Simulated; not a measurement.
# An O vacancy in spinel MgGa2O4, 55 atoms, charge +2

Aim: the barrier for an atom's jump, from a relaxed start and a climbing-image band; single points by other levels frame it (PBEsol and HSE06).

All numbers are computed with an electronic-structure code (PAW, plane waves).

## Step 1: The system as built

55 atoms (8 Mg, 16 Ga, 31 O); a = 8.360 Å, b = 8.360 Å, c = 8.360 Å, α = 90.00°, β = 90.00°, γ = 90.00°. All atoms were shaken off their sites by about 0.02 Å along each axis. Defect site 1: (0.489, 0.489, 0.261).

The runs, in order: (2) PBEsol relaxation at the single k point (¼, ¼, ¼), on 1 × NVIDIA GB300 Max-Q with 8 threads of Arm Neoverse-V2; (3) HSE06 single point at the single k point (¼, ¼, ¼), on 1 × NVIDIA GB300 Max-Q with 8 threads of Arm Neoverse-V2; (4) PBEsol band at the single k point (¼, ¼, ¼), on 1 × NVIDIA GB300 Max-Q with 8 threads of Arm Neoverse-V2; (5) HSE06 single point at the single k point (¼, ¼, ¼), on 1 × NVIDIA GB300 Max-Q with 8 threads of Arm Neoverse-V2.

## Step 2: Relaxing the atoms with PBEsol

in.yaml reads:

```yaml
crystal:
  lattice:
    - [8.359967, 0.000000, 0.000000]
    - [0.000000, 8.359967, 0.000000]
    - [0.000000, 0.000000, 8.359967]
  atoms:
    - { symbol: Mg, position: [0.871778, 0.375407, 0.372883] }
    - { symbol: Mg, position: [0.373562, 0.874994, 0.379089] }
    - { symbol: Mg, position: [0.375573, 0.375601, 0.875531] }
    - { symbol: Mg, position: [0.128333, 0.125408, 0.123107] }
    - { symbol: Mg, position: [0.879174, 0.877762, 0.874593] }
    - { symbol: Mg, position: [0.626032, 0.623018, 0.120614] }
    - { symbol: Mg, position: [0.619384, 0.125816, 0.622884] }
    - { symbol: Mg, position: [0.122619, 0.626985, 0.628014] }
    - { symbol: Ga, position: [0.495871, 0.003608, 0.000874] }
    - { symbol: Ga, position: [0.750601, 0.250114, 0.002873] }
    - { symbol: Ga, position: [0.749616, 0.999022, 0.248579] }
    - { symbol: Ga, position: [0.999764, 0.500253, 0.001801] }
    - { symbol: Ga, position: [0.249229, 0.749590, 0.998816] }
    - { symbol: Ga, position: [0.999464, 0.002689, 0.495231] }
    - { symbol: Ga, position: [0.498940, 0.502094, 0.502655] }
    - { symbol: Ga, position: [0.246589, 0.247505, 0.503777] }
    - { symbol: Ga, position: [0.249556, 0.501421, 0.249912] }
    - { symbol: Ga, position: [0.500633, 0.252528, 0.248375] }
    - { symbol: Ga, position: [0.752753, 0.746937, 0.505787] }
    - { symbol: Ga, position: [0.246835, 0.999090, 0.749964] }
    - { symbol: Ga, position: [0.747620, 0.498894, 0.754355] }
    - { symbol: Ga, position: [0.997995, 0.747062, 0.244487] }
    - { symbol: Ga, position: [0.002078, 0.246148, 0.749394] }
    - { symbol: Ga, position: [0.497681, 0.750203, 0.751425] }
    - { symbol: O, position: [0.511712, 0.011586, 0.242016] }
    - { symbol: O, position: [0.740854, 0.236826, 0.238302] }
    - { symbol: O, position: [0.509569, 0.241741, 0.014521] }
    - { symbol: O, position: [0.736505, 0.010268, 0.014097] }
    - { symbol: O, position: [0.009245, 0.507721, 0.237870] }
    - { symbol: O, position: [0.237557, 0.740241, 0.239626] }
    - { symbol: O, position: [0.017367, 0.738691, 0.012046] }
    - { symbol: O, position: [0.236803, 0.508154, 0.008964] }
    - { symbol: O, position: [0.010773, 0.004549, 0.740270] }
    - { symbol: O, position: [0.240127, 0.233925, 0.744631] }
    - { symbol: O, position: [0.014954, 0.238891, 0.509690] }
    - { symbol: O, position: [0.241024, 0.009719, 0.508531] }
    - { symbol: O, position: [0.258008, 0.263319, 0.261877] }
    - { symbol: O, position: [0.491538, 0.261072, 0.490037] }
    - { symbol: O, position: [0.261734, 0.494128, 0.488977] }
    - { symbol: O, position: [0.506191, 0.509864, 0.737799] }
    - { symbol: O, position: [0.736648, 0.737262, 0.736089] }
    - { symbol: O, position: [0.512565, 0.736067, 0.511244] }
    - { symbol: O, position: [0.735773, 0.507370, 0.510099] }
    - { symbol: O, position: [0.758559, 0.758415, 0.264950] }
    - { symbol: O, position: [0.991959, 0.985828, 0.259620] }
    - { symbol: O, position: [0.986788, 0.760643, 0.490741] }
    - { symbol: O, position: [0.762322, 0.989032, 0.481691] }
    - { symbol: O, position: [0.759944, 0.256473, 0.758439] }
    - { symbol: O, position: [0.988102, 0.491734, 0.761557] }
    - { symbol: O, position: [0.986106, 0.263369, 0.991188] }
    - { symbol: O, position: [0.758908, 0.490184, 0.987752] }
    - { symbol: O, position: [0.259494, 0.757385, 0.758912] }
    - { symbol: O, position: [0.490758, 0.987247, 0.762969] }
    - { symbol: O, position: [0.490912, 0.762302, 0.988435] }
    - { symbol: O, position: [0.265554, 0.987818, 0.988273] }
  symmetry: { detect: false }
kpoints:
  mp_grid: { grid: [1, 1, 1], shift: [0.25, 0.25, 0.25] }
hamiltonian:
  xc: pbesol
total_charge: 2
scf:
  occupations: { method: fermi_dirac, width: 0.01 }
relax:
  f_tol: 0.03
  max_steps: 80
  escape_saddle: false
  adjacent_minimum: "off"
output:
  forces: true
  eigenvalues: true
  populations: true
  charged_corrections: { epsilon: 9.5 }
```

Command:

```console
$ dft run in.yaml --threads 8 --pin off --max-ram 118750MiB --runs-dir r --events-out ev --progress --plain --backend cuda --devices 0,
```

From the report of the run (the log itself wasn't saved):

```tsv
item	value
plane waves	11459
k points	1
bands	291
electrons	472
SCF iterations of the last step	5
free energy (eV)	-92632.7584
E at zero smearing (eV)	-92632.7584
Fermi energy (eV)	9.072
largest force (eV/Å)	0.026 on atom 17
monopole term (eV)	1.029
```

It took 6.4 s on 1 × NVIDIA GB300 Max-Q with 8 threads of Arm Neoverse-V2, shared host; peak host memory 1.9 GiB.

Step by step:

```tsv
accepted step	energy change (eV)	largest force component (eV/Å)	SCF cycles
1	0.000	3.529	9
2	-1.788	1.197	7
3	-2.264	0.368	7
4	-2.335	0.088	6
5	-2.347	0.060	9
6	-2.354	0.122	9
7	-2.359	0.022	5
8	-2.359	0.022	5
```

Largest shifts, less the median shift:

```tsv
atom	shift (Å)	dx	dy	dz
Mg6	0.553	0.317	0.345	-0.293
Ga18	0.262	-0.026	-0.259	0.029
Ga17	0.239	-0.236	-0.030	0.016
Ga15	0.216	-0.012	-0.037	0.212
O37	0.121	0.100	0.057	-0.037
O40	0.120	0.028	0.000	0.117
O25	0.118	-0.019	-0.115	-0.019
O38	0.111	0.001	0.072	-0.084
```

The shell about the vacant site (Å):

```tsv
atom	before (Å)	after (Å)	own shift (Å)
Ga15	2.023	2.233	0.215
Ga17	2.005	2.235	0.235
Ga18	1.980	2.236	0.261
Mg6	1.990	2.543	0.555
O37	2.697	2.584	0.124
O39	2.689	2.588	0.102
O38	2.698	2.588	0.111
O42	2.947	2.921	0.046
```

Top filled level 7.329 eV, lowest empty level 10.816 eV: 3.49 eV apart at the single k point (¼, ¼, ¼).

## Step 3: Single point with HSE06

in.yaml reads:

```yaml
crystal:
  lattice:
    - [8.359967, 0.000000, 0.000000]
    - [0.000000, 8.359967, 0.000000]
    - [0.000000, 0.000000, 8.359967]
  atoms:
    - { symbol: Mg, position: [0.866304, 0.372125, 0.377596] }
    - { symbol: Mg, position: [0.372249, 0.866237, 0.377532] }
    - { symbol: Mg, position: [0.372225, 0.372132, 0.883539] }
    - { symbol: Mg, position: [0.125803, 0.125735, 0.124377] }
    - { symbol: Mg, position: [0.880555, 0.880359, 0.869351] }
    - { symbol: Mg, position: [0.664376, 0.664292, 0.085524] }
    - { symbol: Mg, position: [0.625408, 0.125611, 0.624034] }
    - { symbol: Mg, position: [0.125784, 0.625161, 0.623884] }
    - { symbol: Ga, position: [0.497965, 0.998192, 0.997121] }
    - { symbol: Ga, position: [0.749884, 0.246462, 0.999679] }
    - { symbol: Ga, position: [0.752868, 0.998467, 0.251817] }
    - { symbol: Ga, position: [0.998288, 0.497848, 0.997084] }
    - { symbol: Ga, position: [0.246489, 0.749824, 0.999780] }
    - { symbol: Ga, position: [0.001005, 0.000830, 0.499369] }
    - { symbol: Ga, position: [0.497867, 0.497695, 0.528012] }
    - { symbol: Ga, position: [0.249155, 0.249005, 0.500671] }
    - { symbol: Ga, position: [0.221704, 0.497828, 0.251809] }
    - { symbol: Ga, position: [0.497963, 0.221565, 0.251850] }
    - { symbol: Ga, position: [0.749858, 0.749949, 0.503159] }
    - { symbol: Ga, position: [0.250545, 0.000869, 0.748804] }
    - { symbol: Ga, position: [0.752715, 0.497893, 0.751243] }
    - { symbol: Ga, position: [0.998537, 0.752598, 0.251968] }
    - { symbol: Ga, position: [0.001054, 0.250408, 0.748747] }
    - { symbol: Ga, position: [0.497912, 0.752501, 0.751329] }
    - { symbol: O, position: [0.509838, 0.997808, 0.239669] }
    - { symbol: O, position: [0.731211, 0.237359, 0.239541] }
    - { symbol: O, position: [0.510318, 0.237239, 0.018219] }
    - { symbol: O, position: [0.736892, 0.005359, 0.012685] }
    - { symbol: O, position: [0.997916, 0.509682, 0.239695] }
    - { symbol: O, position: [0.237418, 0.731108, 0.239602] }
    - { symbol: O, position: [0.005426, 0.736730, 0.012753] }
    - { symbol: O, position: [0.237433, 0.510241, 0.018253] }
    - { symbol: O, position: [0.014483, 0.014378, 0.735209] }
    - { symbol: O, position: [0.241681, 0.241565, 0.736182] }
    - { symbol: O, position: [0.013605, 0.241593, 0.507817] }
    - { symbol: O, position: [0.241709, 0.013489, 0.507787] }
    - { symbol: O, position: [0.270304, 0.270162, 0.257380] }
    - { symbol: O, position: [0.492102, 0.269734, 0.480011] }
    - { symbol: O, position: [0.269802, 0.491893, 0.480023] }
    - { symbol: O, position: [0.509958, 0.509877, 0.751728] }
    - { symbol: O, position: [0.736828, 0.736813, 0.744222] }
    - { symbol: O, position: [0.510246, 0.731102, 0.512055] }
    - { symbol: O, position: [0.731304, 0.510202, 0.512117] }
    - { symbol: O, position: [0.761715, 0.761614, 0.266102] }
    - { symbol: O, position: [0.989994, 0.989847, 0.261278] }
    - { symbol: O, position: [0.988409, 0.761142, 0.489554] }
    - { symbol: O, position: [0.761225, 0.988337, 0.489498] }
    - { symbol: O, position: [0.761285, 0.260326, 0.761374] }
    - { symbol: O, position: [0.989904, 0.488378, 0.759921] }
    - { symbol: O, position: [0.988389, 0.260288, 0.988679] }
    - { symbol: O, position: [0.761388, 0.483619, 0.988322] }
    - { symbol: O, position: [0.260334, 0.761117, 0.761393] }
    - { symbol: O, position: [0.488375, 0.989816, 0.759869] }
    - { symbol: O, position: [0.483724, 0.761355, 0.988313] }
    - { symbol: O, position: [0.260303, 0.988213, 0.988702] }
  symmetry: { detect: false }
kpoints:
  mp_grid: { grid: [1, 1, 1], shift: [0.25, 0.25, 0.25] }
hamiltonian:
  xc: hse06
total_charge: 2
scf:
  occupations: { method: fermi_dirac, width: 0.01 }
output:
  forces: true
  eigenvalues: true
  populations: true
  charged_corrections: { epsilon: 9.5 }
  eigenstates: { kpoints: [[0.25, 0.25, 0.25]], e_range: [-6.0, 6.0], localisation: true }
```

Command:

```console
$ dft run in.yaml --threads 8 --pin off --max-ram 118750MiB --runs-dir r --events-out ev --progress --plain --backend cuda --devices 0,
```

From the report of the run (the log itself wasn't saved):

```tsv
item	value
plane waves	11459
k points	1
bands	291
electrons	472
SCF iterations	17
outer exchange loops	2
free energy (eV)	-93572.3328
E at zero smearing (eV)	-93572.3328
Fermi energy (eV)	8.791
largest force (eV/Å)	0.198 on atom 17
monopole term (eV)	1.029
```

Wall time 15 s (1 × NVIDIA GB300 Max-Q with 8 threads of Arm Neoverse-V2, shared host); peak host memory 2.9 GiB.

Top filled level 6.258 eV, lowest empty level 11.324 eV: 5.07 eV apart at the single k point (¼, ¼, ¼).

Frontier states and how far they spread:

```tsv
level (eV)	spin	filling	atoms sharing it	main element	its share	largest atom
-0.31	both	2.00	20.8	O	0.92	–
-0.27	both	2.00	25.6	O	0.92	O45 (0.11)
-0.15	both	2.00	23.2	O	0.92	–
-0.13	both	2.00	19.8	O	0.92	O34 (0.12)
-0.08	both	2.00	19.3	O	0.92	O41 (0.13)
-0.07	both	2.00	25.0	O	0.93	–
0.00	both	2.00	12.9	O	0.92	O41 (0.12)
5.07	both	0.00	18.1	O	0.49	Ga17 (0.11)
```

On these atoms HSE06 leaves forces up to 0.20 eV/Å (on Ga17), as they were relaxed at another level of theory (and may have been on other k points).

## Step 4: Elastic band between the two sites

Changes to in.yaml since step 3:

```diff
@@ -65,3 +65,3 @@
 hamiltonian:
-  xc: hse06
+  xc: pbesol
 total_charge: 2
@@ -69,7 +69,62 @@
   occupations: { method: fermi_dirac, width: 0.01 }
-output:
-  forces: true
-  eigenvalues: true
-  populations: true
-  charged_corrections: { epsilon: 9.5 }
-  eigenstates: { kpoints: [[0.25, 0.25, 0.25]], e_range: [-6.0, 6.0], localisation: true }
+neb:
+  images: 5
+  f_tol: 0.06
+  max_iterations: 90
+  relax_end_points: true
+  final_atoms:
+    - { symbol: Mg, position: [0.866304, 0.372125, 0.377596] }
+    - { symbol: Mg, position: [0.372249, 0.866237, 0.377532] }
+    - { symbol: Mg, position: [0.372225, 0.372132, 0.883539] }
+    - { symbol: Mg, position: [0.125803, 0.125735, 0.124377] }
+    - { symbol: Mg, position: [0.880555, 0.880359, 0.869351] }
+    - { symbol: Mg, position: [0.664376, 0.664292, 0.085524] }
+    - { symbol: Mg, position: [0.625408, 0.125611, 0.624034] }
+    - { symbol: Mg, position: [0.125784, 0.625161, 0.623884] }
+    - { symbol: Ga, position: [0.497965, 0.998192, 0.997121] }
+    - { symbol: Ga, position: [0.749884, 0.246462, 0.999679] }
+    - { symbol: Ga, position: [0.752868, 0.998467, 0.251817] }
+    - { symbol: Ga, position: [0.998288, 0.497848, 0.997084] }
+    - { symbol: Ga, position: [0.246489, 0.749824, 0.999780] }
+    - { symbol: Ga, position: [0.001005, 0.000830, 0.499369] }
+    - { symbol: Ga, position: [0.497867, 0.497695, 0.528012] }
+    - { symbol: Ga, position: [0.249155, 0.249005, 0.500671] }
+    - { symbol: Ga, position: [0.221704, 0.497828, 0.251809] }
+    - { symbol: Ga, position: [0.497963, 0.221565, 0.251850] }
+    - { symbol: Ga, position: [0.749858, 0.749949, 0.503159] }
+    - { symbol: Ga, position: [0.250545, 0.000869, 0.748804] }
+    - { symbol: Ga, position: [0.752715, 0.497893, 0.751243] }
+    - { symbol: Ga, position: [0.998537, 0.752598, 0.251968] }
+    - { symbol: Ga, position: [0.001054, 0.250408, 0.748747] }
+    - { symbol: Ga, position: [0.497912, 0.752501, 0.751329] }
+    - { symbol: O, position: [0.509838, 0.997808, 0.239669] }
+    - { symbol: O, position: [0.731211, 0.237359, 0.239541] }
+    - { symbol: O, position: [0.510318, 0.237239, 0.018219] }
+    - { symbol: O, position: [0.736892, 0.005359, 0.012685] }
+    - { symbol: O, position: [0.997916, 0.509682, 0.239695] }
+    - { symbol: O, position: [0.237418, 0.731108, 0.239602] }
+    - { symbol: O, position: [0.005426, 0.736730, 0.012753] }
+    - { symbol: O, position: [0.237433, 0.510241, 0.018253] }
+    - { symbol: O, position: [0.014483, 0.014378, 0.735209] }
+    - { symbol: O, position: [0.241681, 0.241565, 0.736182] }
+    - { symbol: O, position: [0.013605, 0.241593, 0.507817] }
+    - { symbol: O, position: [0.241709, 0.013489, 0.507787] }
+    - { symbol: O, position: [0.270304, 0.270162, 0.257380] }
+    - { symbol: O, position: [0.492102, 0.269734, 0.480011] }
+    - { symbol: O, position: [0.269802, 0.491893, 0.480023] }
+    - { symbol: O, position: [0.509958, 0.509877, 0.751728] }
+    - { symbol: O, position: [0.736828, 0.736813, 0.744222] }
+    - { symbol: O, position: [0.488750, 0.488750, 0.261250] }
+    - { symbol: O, position: [0.731304, 0.510202, 0.512117] }
+    - { symbol: O, position: [0.761715, 0.761614, 0.266102] }
+    - { symbol: O, position: [0.989994, 0.989847, 0.261278] }
+    - { symbol: O, position: [0.988409, 0.761142, 0.489554] }
+    - { symbol: O, position: [0.761225, 0.988337, 0.489498] }
+    - { symbol: O, position: [0.761285, 0.260326, 0.761374] }
+    - { symbol: O, position: [0.989904, 0.488378, 0.759921] }
+    - { symbol: O, position: [0.988389, 0.260288, 0.988679] }
+    - { symbol: O, position: [0.761388, 0.483619, 0.988322] }
+    - { symbol: O, position: [0.260334, 0.761117, 0.761393] }
+    - { symbol: O, position: [0.488375, 0.989816, 0.759869] }
+    - { symbol: O, position: [0.483724, 0.761355, 0.988313] }
+    - { symbol: O, position: [0.260303, 0.988213, 0.988702] }
```

Command:

```console
$ dft run in.yaml --threads 8 --pin off --max-ram 118750MiB --runs-dir r --events-out ev --progress --plain --backend cuda --devices 0,
```

Only the run's report was kept, not its log:

```tsv
item	value
plane waves	11459
k points	1
bands	291
electrons	472
SCF iterations of the last step	6
free energy (eV)	-92632.0123
E at zero smearing (eV)	-92632.0123
Fermi energy (eV)	9.294
largest force (eV/Å)	0.033 on atom 19
```

Run time: 33 s. Hardware: 1 × NVIDIA GB300 Max-Q with 8 threads of Arm Neoverse-V2, shared host; peak host memory 2.3 GiB.

Images of the final band:

```tsv
image	path (Å)	energy (eV)	O42: x	y	z (Å)
0	0.00	0.000	4.266	6.113	4.280
1	0.64	0.335	4.326	5.950	3.894
2	1.29	0.603	4.377	5.719	3.392
3	1.93	0.747	4.177	5.389	2.970
4	2.58	0.603	3.977	4.963	2.637
5	3.22	0.329	4.028	4.457	2.405
6	3.87	0.000	4.087	4.077	2.244
```

At the highest image the nearest atoms to O42 are Ga15 at 1.83 Å, Mg2 at 2.04 Å, Mg6 at 2.04 Å, O44 at 2.64 Å, O30 at 2.64 Å.

The barrier read from these images is 0.75 eV, at the single k point (¼, ¼, ¼) in a cell of 55 atoms.

## Step 5: HSE06 single point

in.yaml reads:

```yaml
crystal:
  lattice:
    - [8.359967, 0.000000, 0.000000]
    - [0.000000, 8.359967, 0.000000]
    - [0.000000, 0.000000, 8.359967]
  atoms:
    - { symbol: Mg, position: [0.872844, 0.370954, 0.378059] }
    - { symbol: Mg, position: [0.375284, 0.854019, 0.365947] }
    - { symbol: Mg, position: [0.371759, 0.375448, 0.878819] }
    - { symbol: Mg, position: [0.128145, 0.129253, 0.121722] }
    - { symbol: Mg, position: [0.871113, 0.877995, 0.870437] }
    - { symbol: Mg, position: [0.624018, 0.633747, 0.145613] }
    - { symbol: Mg, position: [0.627478, 0.120888, 0.624246] }
    - { symbol: Mg, position: [0.126403, 0.621643, 0.628747] }
    - { symbol: Ga, position: [0.499622, 0.999604, 0.000093] }
    - { symbol: Ga, position: [0.746739, 0.252662, 0.001083] }
    - { symbol: Ga, position: [0.754745, 0.001300, 0.249762] }
    - { symbol: Ga, position: [0.994266, 0.500762, 0.000914] }
    - { symbol: Ga, position: [0.244485, 0.749946, 0.998400] }
    - { symbol: Ga, position: [0.004983, 0.998789, 0.498930] }
    - { symbol: Ga, position: [0.499618, 0.489550, 0.510167] }
    - { symbol: Ga, position: [0.248020, 0.246839, 0.501345] }
    - { symbol: Ga, position: [0.228020, 0.505078, 0.257251] }
    - { symbol: Ga, position: [0.495557, 0.221843, 0.252522] }
    - { symbol: Ga, position: [0.771221, 0.742461, 0.494662] }
    - { symbol: Ga, position: [0.252515, 0.998618, 0.747021] }
    - { symbol: Ga, position: [0.751233, 0.498341, 0.752855] }
    - { symbol: Ga, position: [0.999610, 0.758170, 0.241537] }
    - { symbol: Ga, position: [0.999630, 0.248057, 0.751638] }
    - { symbol: Ga, position: [0.503684, 0.747176, 0.777851] }
    - { symbol: O, position: [0.511633, 0.998612, 0.240468] }
    - { symbol: O, position: [0.728497, 0.242621, 0.241545] }
    - { symbol: O, position: [0.507328, 0.239786, 0.017199] }
    - { symbol: O, position: [0.736280, 0.013125, 0.011982] }
    - { symbol: O, position: [0.000408, 0.510814, 0.238114] }
    - { symbol: O, position: [0.224748, 0.739575, 0.233086] }
    - { symbol: O, position: [0.008269, 0.738315, 0.002177] }
    - { symbol: O, position: [0.240732, 0.511997, 0.019581] }
    - { symbol: O, position: [0.014116, 0.009879, 0.736556] }
    - { symbol: O, position: [0.241298, 0.237504, 0.737644] }
    - { symbol: O, position: [0.011859, 0.235531, 0.511595] }
    - { symbol: O, position: [0.248215, 0.007890, 0.506761] }
    - { symbol: O, position: [0.270685, 0.271856, 0.258755] }
    - { symbol: O, position: [0.492906, 0.264178, 0.482380] }
    - { symbol: O, position: [0.258077, 0.483504, 0.487731] }
    - { symbol: O, position: [0.506346, 0.517313, 0.735544] }
    - { symbol: O, position: [0.728573, 0.740932, 0.727879] }
    - { symbol: O, position: [0.499598, 0.644620, 0.355236] }
    - { symbol: O, position: [0.741163, 0.511970, 0.516193] }
    - { symbol: O, position: [0.774463, 0.766593, 0.260160] }
    - { symbol: O, position: [0.990950, 0.997518, 0.261373] }
    - { symbol: O, position: [0.998837, 0.761587, 0.488884] }
    - { symbol: O, position: [0.758527, 0.980131, 0.487716] }
    - { symbol: O, position: [0.757957, 0.262046, 0.762196] }
    - { symbol: O, position: [0.987394, 0.488099, 0.764171] }
    - { symbol: O, position: [0.985141, 0.263133, 0.989821] }
    - { symbol: O, position: [0.751039, 0.492922, 0.991815] }
    - { symbol: O, position: [0.270746, 0.758154, 0.757084] }
    - { symbol: O, position: [0.491929, 0.982497, 0.759913] }
    - { symbol: O, position: [0.487607, 0.759228, 0.001097] }
    - { symbol: O, position: [0.262966, 0.987723, 0.986560] }
  symmetry: { detect: false }
kpoints:
  mp_grid: { grid: [1, 1, 1], shift: [0.25, 0.25, 0.25] }
hamiltonian:
  xc: hse06
total_charge: 2
scf:
  occupations: { method: fermi_dirac, width: 0.01 }
output:
  forces: true
  eigenvalues: true
  populations: true
  charged_corrections: { epsilon: 9.5 }
  eigenstates: { kpoints: [[0.25, 0.25, 0.25]], e_range: [-6.0, 6.0], localisation: true }
```

Command:

```console
$ dft run in.yaml --threads 8 --pin off --max-ram 118750MiB --runs-dir r --events-out ev --progress --plain --backend cuda --devices 0,
```

The log of this run was not kept. Its report gave:

```tsv
item	value
plane waves	11459
k points	1
bands	291
electrons	472
SCF iterations	19
outer exchange loops	2
free energy (eV)	-93571.4457
E at zero smearing (eV)	-93571.4457
Fermi energy (eV)	9.043
largest force (eV/Å)	0.192 on atom 17
monopole term (eV)	1.029
```

It took 16 s on 1 × NVIDIA GB300 Max-Q with 8 threads of Arm Neoverse-V2, shared host; peak host memory 2.9 GiB.

Top filled level 6.538 eV, lowest empty level 11.548 eV: 5.01 eV apart at the single k point (¼, ¼, ¼).

The states next to the gap (eigenstates.tsv), from the top filled level:

```tsv
level (eV)	spin	filling	atoms sharing it	main element	its share	largest atom
-0.57	both	2.00	29.9	O	0.92	–
-0.44	both	2.00	28.6	O	0.92	–
-0.42	both	2.00	30.4	O	0.92	–
-0.38	both	2.00	16.9	O	0.92	O34 (0.13)
-0.36	both	2.00	22.8	O	0.92	–
-0.32	both	2.00	25.2	O	0.92	–
0.00	both	2.00	3.9	O	0.93	O42 (0.47)
5.01	both	0.00	32.5	O	0.54	–
```

## Step 6: Results

| level | time | top filled to lowest empty (eV) |
| --- | --- | --- |
| PBEsol, relaxation | 6.4 s (GPU) | 3.49 |
| HSE06 | 15 s (GPU) | 5.07 |
| HSE06, at the band's top | 16 s (GPU) | 5.01 |

```
                   quantity                             value
                 relaxation  8 recorded steps, 2.36 eV gained
              largest shift                      0.55 Å (Mg6)
barrier forwards, backwards                     0.75, 0.75 eV
                       jump                       O by 2.88 Å
            band iterations                                 7
    top less start by HSE06                           0.89 eV
```

**What this shows.** The relaxation lowers the energy by 2.36 eV; the largest shift is 0.55 Å (Mg6). The PBEsol barrier is 0.75 eV forwards and 0.75 eV back, about 29 times kT at 300 K, without charge corrections. The cell's size and k points aren't converged for it. The top is a first-order saddle. On the same two geometries HSE06 gives 0.89 eV. At the same k points, PBEsol gives a spacing 1.58 eV smaller than the 5.07 eV of HSE06. In a defect cell this spacing can involve defect levels, so it need not be the gap.
